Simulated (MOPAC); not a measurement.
**InNH3 (SMILES [NH2][InH]): PM6-D3**

Aim: the vertical ionisation energy of InNH3 at PM6-D3, from 2 runs. 

The calculation is run with MOPAC 23.2.5.

16 further runs of the same task are left out: 16 set aside as unsound or not needed.

**1. The molecule**

InNH3 has 5 atoms, charge 0, and is taken as a doublet. As SMILES, `[NH2][InH]`. Geometry: optimised at PM6-D3. This is one conformer, not always the lowest.

Bond lengths: N1–In2 2.126 Å, N1–H3 1.001 Å, N1–H4 1.001 Å, In2–H5 1.851 Å. Angles: N1–In2–H5 113.6°, In2–N1–H3 113.1°, In2–N1–H4 112.9°, H3–N1–H4 108.1°.

**2. The harmonic vibrations at PM6-D3**

Input file mol.mop:

```
THERMO UHF FORCE PM6-D3 AUX(PRECISION=6) T=10M THREADS=1
H3InN charge 0
[NH2][InH]
N     -0.388103 1    -0.751946 1     0.295066 1
In     0.863892 1     0.966281 1     0.278547 1
H     -0.766956 1    -0.970415 1    -0.605241 1
H      0.074071 1    -1.568049 1     0.644730 1
H      0.261120 1     2.312092 1    -0.840165 1
```

Started as:

```sh
mopac mol.mop
```

mol.out:

```text
MOPAC v23.2.5
PM6-D3 CALCULATION RESULTS
[...]
           Empirical Formula: H3 N In  =     5 atoms
      MOLECULAR POINT GROUP   :   C1
[...]
 DIPOLE           X         Y         Z       TOTAL
 POINT-CHG.     3.131     0.620    -0.618     3.251
 HYBRID        -1.205     0.316    -0.790     1.475
 SUM            1.926     0.935    -1.408     2.563
          GRADIENT NORM =   0.01512
[...]
          ZERO POINT ENERGY      17.966 KCAL/MOL
[...]
 FREQUENCY           196.87         N 1 -- H 3         +49.2% (234.2%)      1.0%
[...]
 FREQUENCY           432.37         In2 -- H 5         +72.0% ( 97.2%)      0.3%
[...]
 FREQUENCY          1590.74         N 1 -- H 4         +48.5% ( 58.4%)      3.7%
[...]
 FREQUENCY          2351.14         In2 -- H 5        +100.0% (100.0%)    100.0%
[...]
 FREQUENCY          2845.64         N 1 -- H 3         +50.6% ( 72.7%)     97.2%
[...]
 FREQUENCY          2886.81         N 1 -- H 4         +50.9% ( 70.1%)     98.5%
[...]
   TEMP. (K)   PARTITION FUNCTION   H.O.F.    ENTHALPY  HEAT CAPACITY ENTROPY
                                   KCAL/MOL   CAL/MOLE    CAL/K/MOL  CAL/K/MOL
 298.00  VIB.     0.2041D+01                   718.8898     5.5360     3.8296
         ROT.     0.1131D+05                   888.2803     2.9808    21.5287
         INT.     0.2308D+05                  1607.1701     8.5168    25.3583
         TRA.     0.1464D+28                  1480.4672     4.9680    40.5400
         TOT.                       47.519    3087.6373    13.4848    65.8983
 200.00  VIB.     0.1406D+01                   272.5304     3.4931     2.0405
         ROT.     0.6220D+04                   596.1613     2.9808    20.3400
[...]
           FORCE CONSTANT IN CARTESIAN COORDINATES (Millidynes/A)
    ATOM   CHEMICAL       X               Y               Z
   NUMBER   SYMBOL  FORCE CONSTANT  FORCE CONSTANT  FORCE CONSTANT
      1       N        5.394182        5.159215        3.128290
      2      In        4.354174        2.015858        1.224664
      3       H        1.273580        3.937388        0.421197
      4       H        1.278955        1.757390        2.624836
      5       H        0.592464        1.729582        1.050861
[...]
 * JOB ENDED NORMALLY *
[...]
```

Wall time 0.1 s (1 thread of Arm Neoverse N1, shared host).

**3. The singlet cation: the energy at PM6-D3**

Input file input.mop:

```
DISP 1SCF CHARGE=1 PM6-D3 THREADS=1 AUX(PRECISION=6)


N     -0.388103 1    -0.751946 1     0.295066 1
In     0.863892 1     0.966281 1     0.278547 1
H     -0.766956 1    -0.970415 1    -0.605241 1
H      0.074071 1    -1.568049 1     0.644730 1
H      0.261120 1     2.312092 1    -0.840165 1
```

Started as:

```sh
mopac input.mop
```

input.out:

```text
MOPAC v23.2.5
PM6-D3 CALCULATION RESULTS
[...]
           Empirical Formula: H3 N In  =     5 atoms
      MOLECULAR POINT GROUP   :   C1
[...]
     SCF FIELD WAS ACHIEVED
[...]
                              SUM =        252.42107 KCAL/MOL = FINAL HEAT OF FORMATION
          TOTAL ENERGY            =       -264.53726 EV
          ELECTRONIC ENERGY       =       -551.21468 EV
          CORE-CORE REPULSION     =        286.67742 EV
          COSMO AREA              =         87.94 SQUARE ANGSTROMS
          COSMO VOLUME            =         70.42 CUBIC ANGSTROMS
          IONIZATION POTENTIAL    =         15.429676 EV
          HOMO LUMO ENERGIES (EV) =        -15.430 -7.700
          NO. OF FILLED LEVELS    =          5
          MOLECULAR WEIGHT        =        131.8504         POINT GROUP:  C1
[...]
                             CARTESIAN COORDINATES
   1    N       -0.388103000    -0.751946000     0.295066000
   2   In        0.863892000     0.966281000     0.278547000
   3    H       -0.766956000    -0.970415000    -0.605241000
   4    H        0.074071000    -1.568049000     0.644730000
   5    H        0.261120000     2.312092000    -0.840165000
           Empirical Formula: H3 N In  =     5 atoms
      MOLECULAR POINT GROUP   :   C1
[...]
              NET ATOMIC CHARGES AND DIPOLE CONTRIBUTIONS
  ATOM NO.   TYPE          CHARGE      No. of ELECS.   s-Pop       p-Pop
    1          N          -0.473934        5.4739     1.63174     3.84219
    2         In           0.686722        2.3133     1.20112     1.11216
    3          H           0.251808        0.7482     0.74819
    4          H           0.238767        0.7612     0.76123
    5          H           0.296636        0.7034     0.70336
 DIPOLE           X         Y         Z       TOTAL
 POINT-CHG.    -0.137     1.571    -2.229     2.731
 HYBRID         1.615    -1.460     1.075     2.428
 SUM            1.478     0.112    -1.154     1.879
[...]
 * JOB ENDED NORMALLY *
[...]
```

Run time: 0.04 s. Hardware: 1 thread of Arm Neoverse N1, shared host.

**4. Summary of results**

At PM6-D3:

| quantity | value |
| --- | --- |
| run 2, PM6-D3: heat of formation | 47.5 kcal/mol |
| run 2, PM6-D3: lowest harmonic wavenumber | 197 cm⁻¹ |
| run 2, PM6-D3: highest harmonic wavenumber | 2887 cm⁻¹ |
| run 2, PM6-D3: zero-point energy | 75.2 kJ/mol |
| singlet cation: total energy | -9.72156 Eh |
| singlet cation: HOMO energy | -15.43 eV |
| singlet cation: LUMO energy | -7.70 eV |
| singlet cation: HOMO–LUMO gap | 7.73 eV |
| singlet cation: dispersion energy | -0.85 kJ/mol |
| singlet cation: heat of formation | 252.4 kcal/mol |
| vertical ionisation energy (to the singlet cation) | 8.885 eV |

**Reading.** The vertical ionisation energy comes to 8.89 eV (205 kcal/mol). Only the singlet of the ionised species was computed; a triplet could lie lower. All 9 modes (run 2, PM6-D3) are real, so the shape is a minimum at this level.
